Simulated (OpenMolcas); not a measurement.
**C9H6N2 (SMILES C=N/C(C#CC)=C\C#CC#N): PBE50/MINI**

Aim: the vertical electron affinity of C9H6N2 at PBE50/MINI, from 2 runs. 

The calculation is run with OpenMolcas 26.06.

## Step 1: The molecule

The species is C9H6N2 (17 atoms), typed as a singlet with charge 0. As SMILES, `C=N/C(C#CC)=C\C#CC#N`. Geometry: relaxed at GFN2-xTB.

Bond lengths: C1–N2 1.255 Å, N2–C3 1.379 Å, C3–C4 1.415 Å, C4–C5 1.205 Å, C5–C6 1.442 Å, C3–C7 1.362 Å, C7–C8 1.387 Å, C8–C9 1.217 Å, C9–C10 1.355 Å, C10–N11 1.152 Å, C1–H12 1.094 Å, C1–H13 1.080 Å, C6–H14 1.090 Å, C6–H15 1.090 Å, C6–H16 1.090 Å, C7–H17 1.081 Å. Some angles: C1–N2–C3 124.6°, N2–C3–C4 119.3°, N2–C3–C7 119.8°, C4–C3–C7 120.8°, C3–C4–C5 176.0°, C4–C5–C6 177.8°, C3–C7–C8 122.8°, C7–C8–C9 179.5°, C8–C9–C10 179.8°, C9–C10–N11 179.7°.

## Step 2: Energy and forces at PBE50/MINI

Contents of job.input:

```
&GATEWAY
 BASLIB=$CurrDir
 COORD
 17
 bohr
 C     -0.39920464     4.29614117     0.04720536
 N     -1.30927785     2.26793591    -0.78004115
 C     -0.37306973    -0.10344361    -0.23799211
 C      2.27341612    -0.47262050    -0.12899271
 C      4.54309058    -0.62950557    -0.04971869
 C      7.24983979    -0.91819903     0.06470422
 C     -1.99078868    -2.08406556     0.04849037
 C     -4.59643754    -1.81001748    -0.02188303
 C     -6.88400771    -1.58990218    -0.08804234
 C     -9.43116955    -1.34595743    -0.15465519
 N    -11.59774056    -1.13908911    -0.20072671
 H      1.15108887     4.42301738     1.40792155
 H     -1.23128885     6.04644330    -0.59424328
 H      8.14649594     0.91181175     0.36116446
 H      7.93932526    -1.72097358    -1.70266214
 H      7.76127527    -2.17849517     1.61148285
 H     -1.25154672    -3.95304249     0.41795073
 BASIS=MINI
 GROUP=NoSym

&SEWARD

&SCF
 KSDFT=HYB_GGA_XC_PBE50
 PRORBITALS=1 2

&ALASKA
```

The basis set MINI is read from a file made from the Basis Set Exchange's data (not shown).

Launch:

```bash
export MOLCAS_MEM=2480
pymolcas job.input > job.log
```

The program printed:

```text
--- Start Module: gateway ---

                                              &GATEWAY

                       available to each process: 2.5 GB of memory, 1 thread

 Basis Set     1 Label: C.MINI
 Basis set is read from library:.
 basistype.tbl is not found

 Basis Set     2 Label: N.MINI
 Basis set is read from library:.
 basistype.tbl is not found

 Basis Set     3 Label: C.MINI
 Basis set is read from library:.
 basistype.tbl is not found

 Basis Set     4 Label: N.MINI
 Basis set is read from library:.
 basistype.tbl is not found

 Basis Set     5 Label: H.MINI
 Basis set is read from library:.
 basistype.tbl is not found

++    Symmetry information:
      ---------------------

                    Character Table for C1

                             E
                    a        1  x, y, xy, Rz, z, xz, Ry, yz, Rx, I
--

++    Basis set information:
      ----------------------

      Basis set label: C.MINI.........

      Electronic valence basis set:
      ------------------
      Associated Effective Charge   6.000000 au
      Associated Actual Charge      6.000000 au
      Nuclear Model: Point charge

      Shell  nPrim  nBasis  Cartesian Spherical Contaminant
         s       6       2        X
         p       3       1        X

      Basis set label: N.MINI.........

[... 128 lines left out ...]
      Nuclear repulsion energy =  450.88284804
[... 61 lines left out ...]
++ Convergence information
                                   [...]      iterations: Energy and convergence statistics
[... 19 lines left out ...]
       Convergence after  15 Iterations
[... 3 lines left out ...]
 *                                             SCF/KS-DFT Program, Final results                                             *
 *                                                       Final Results                                                       *
[... 135 lines left out ...]
      Dipole Moment (debye):
[... 71 lines left out ...]
  42   H14          z        14     1
  43   H15          x        15     1
  44   H15          y        15     1
  45   H15          z        15     1
  46   H16          x        16     1
  47   H16          y        16     1
  48   H16          z        16     1
  49   H17          x        17     1
  50   H17          y        17     1
  51   H17          z        17     1

                     No automatic utilization of translational and rotational invariance of the energy is employed.

 DFT contribution computed for a moving grid.

 Conventional ERI gradients!

 **************************************************
 *              Molecular gradients               *
 **************************************************

  Irreducible representation: a
 ------------------------------------------------------------------------------------------
                              X                       Y                       Z
 ------------------------------------------------------------------------------------------
  C1               -3.08874078817873E-02   -2.27209934113013E-02   -2.46824607307019E-02
  N2                9.06657027501012E-02    4.42303018977301E-02    6.87635311609682E-02
  C3                1.48200856355918E-03    9.90404879134088E-03   -6.80246700571002E-03
[... 13 lines of this table left out ...]
  H17              -3.33520939506996E-02    7.41224857496094E-02   -1.51774404463330E-02
 ------------------------------------------------------------------------------------------

--- Stop Module: alaska /rc=_RC_ALL_IS_WELL_ ---
--- Module alaska spent 11 seconds ---

.##################.
.# Happy landing! #.
.##################.

    Timing: Wall=21.51 User=19.44 System=2.05
```

Run time: 22 s. Hardware: 1 thread of Intel Xeon Platinum 8375C at 2.90GHz (Ice Lake), shared host; peak memory 0.51 GiB.

## Step 3: The doublet anion at the same level

Contents of job.inp:

```
>>> EXPORT MOLCAS_PRINT=2
&GATEWAY
BasLib
$CurrDir
Coord
17
bohr
C     -0.39920464     4.29614117     0.04720536
N     -1.30927785     2.26793591    -0.78004115
C     -0.37306973    -0.10344361    -0.23799211
C      2.27341612    -0.47262050    -0.12899271
C      4.54309058    -0.62950557    -0.04971869
C      7.24983979    -0.91819903     0.06470422
C     -1.99078868    -2.08406556     0.04849037
C     -4.59643754    -1.81001748    -0.02188303
C     -6.88400771    -1.58990218    -0.08804234
C     -9.43116955    -1.34595743    -0.15465519
N    -11.59774056    -1.13908911    -0.20072671
H      1.15108887     4.42301738     1.40792155
H     -1.23128885     6.04644330    -0.59424328
H      8.14649594     0.91181175     0.36116446
H      7.93932526    -1.72097358    -1.70266214
H      7.76127527    -2.17849517     1.61148285
H     -1.25154672    -3.95304249     0.41795073
Basis
MINI
Group
NoSym
&SEWARD
&SCF
UHF
Charge
-1
Spin
2
KSDFT
HYB_GGA_XC_PBE50
PrOrbitals
1 2
&ALASKA
```

The basis set MINI is read from a file made from the Basis Set Exchange's data (not shown).

Launch:

```bash
export MOLCAS_MEM=2480
pymolcas job.inp > job.log
```

The program printed:

```text
--- Start Module: gateway ---

                                              &GATEWAY

                       available to each process: 2.5 GB of memory, 1 thread

 Basis Set     1 Label: C.MINI
 Basis set is read from library:.
 basistype.tbl is not found

 Basis Set     2 Label: N.MINI
 Basis set is read from library:.
 basistype.tbl is not found

 Basis Set     3 Label: C.MINI
 Basis set is read from library:.
 basistype.tbl is not found

 Basis Set     4 Label: N.MINI
 Basis set is read from library:.
 basistype.tbl is not found

 Basis Set     5 Label: H.MINI
 Basis set is read from library:.
 basistype.tbl is not found

++    Symmetry information:
      ---------------------

                    Character Table for C1

                             E
                    a        1  x, y, xy, Rz, z, xz, Ry, yz, Rx, I
--

++    Basis set information:
      ----------------------

      Basis set label: C.MINI.........

      Electronic valence basis set:
      ------------------
      Associated Effective Charge   6.000000 au
      Associated Actual Charge      6.000000 au
      Nuclear Model: Point charge

      Shell  nPrim  nBasis  Cartesian Spherical Contaminant
         s       6       2        X
         p       3       1        X

      Basis set label: N.MINI.........

[... 125 lines left out ...]
      Nuclear repulsion energy =  450.88284804
[... 62 lines left out ...]
++ Convergence information
                               UHF [...]      iterations: Energy and convergence statistics
[... 31 lines left out ...]
       Convergence after  26 Iterations
[... 3 lines left out ...]
 *                                             SCF/KS-DFT Program, Final results                                             *
 *                                                       Final Results                                                       *
[... 253 lines left out ...]
      Title: Natural orbitals
[... 81 lines left out ...]
      Dipole Moment (debye):
[... 73 lines left out ...]
  42   H14          z        14     1
  43   H15          x        15     1
  44   H15          y        15     1
  45   H15          z        15     1
  46   H16          x        16     1
  47   H16          y        16     1
  48   H16          z        16     1
  49   H17          x        17     1
  50   H17          y        17     1
  51   H17          z        17     1

                     No automatic utilization of translational and rotational invariance of the energy is employed.

 DFT contribution computed for a moving grid.

 Conventional ERI gradients!

 **************************************************
 *              Molecular gradients               *
 **************************************************

  Irreducible representation: a
 ------------------------------------------------------------------------------------------
                              X                       Y                       Z
 ------------------------------------------------------------------------------------------
  C1               -4.02692021945685E-02   -4.35716038805047E-02   -2.62235895075007E-02
  N2                9.28606297904286E-02    6.80537904653042E-02    6.51877348763863E-02
  C3               -4.12074277493174E-02   -3.49998592707906E-02    3.07960270664387E-03
[... 13 lines of this table left out ...]
  H17              -2.88686600875167E-02    6.59311388661501E-02   -1.22337336516121E-02
 ------------------------------------------------------------------------------------------

--- Stop Module: alaska /rc=_RC_ALL_IS_WELL_ ---
--- Module alaska spent 11 seconds ---

.##################.
.# Happy landing! #.
.##################.

    Timing: Wall=30.51 User=27.68 System=2.82
```

It took 31 s on 1 thread of Intel Xeon Platinum 8375C at 2.90GHz (Ice Lake), shared host; peak memory 0.51 GiB.

## Step 4: Summary of results

At PBE50/MINI:

| quantity | value |
| --- | --- |
| singlet C9H6N2: total energy | -451.69529 Eh |
| singlet C9H6N2: dipole moment | 7.33 D |
| singlet C9H6N2: HOMO energy | -10.01 eV |
| singlet C9H6N2: LUMO energy | -4.06 eV |
| singlet C9H6N2: HOMO–LUMO gap | 5.95 eV |
| singlet C9H6N2: largest force on an atom | 11.927 eV/Å |
| doublet anion: total energy | -451.80876 Eh |
| doublet anion: HOMO energy (highest over α and β) | -2.10 eV |
| doublet anion: LUMO energy (lowest over α and β) | 1.80 eV |
| doublet anion: ⟨S²⟩ | 0.794 |
| doublet anion: largest force on an atom | 12.282 eV/Å |
| vertical electron affinity (to the doublet anion) | 3.088 eV |

At fixed nuclei the extra electron is bound by 3.09 eV (298 kJ/mol). The basis has no diffuse functions, so the error can pass this value. The largest force (singlet C9H6N2) is 11.93 eV/Å: the shape isn't a stationary point for this species at this level. Mulliken charges (singlet C9H6N2) run from -0.80 on C6 to +0.31 on H17; they depend strongly on the basis.
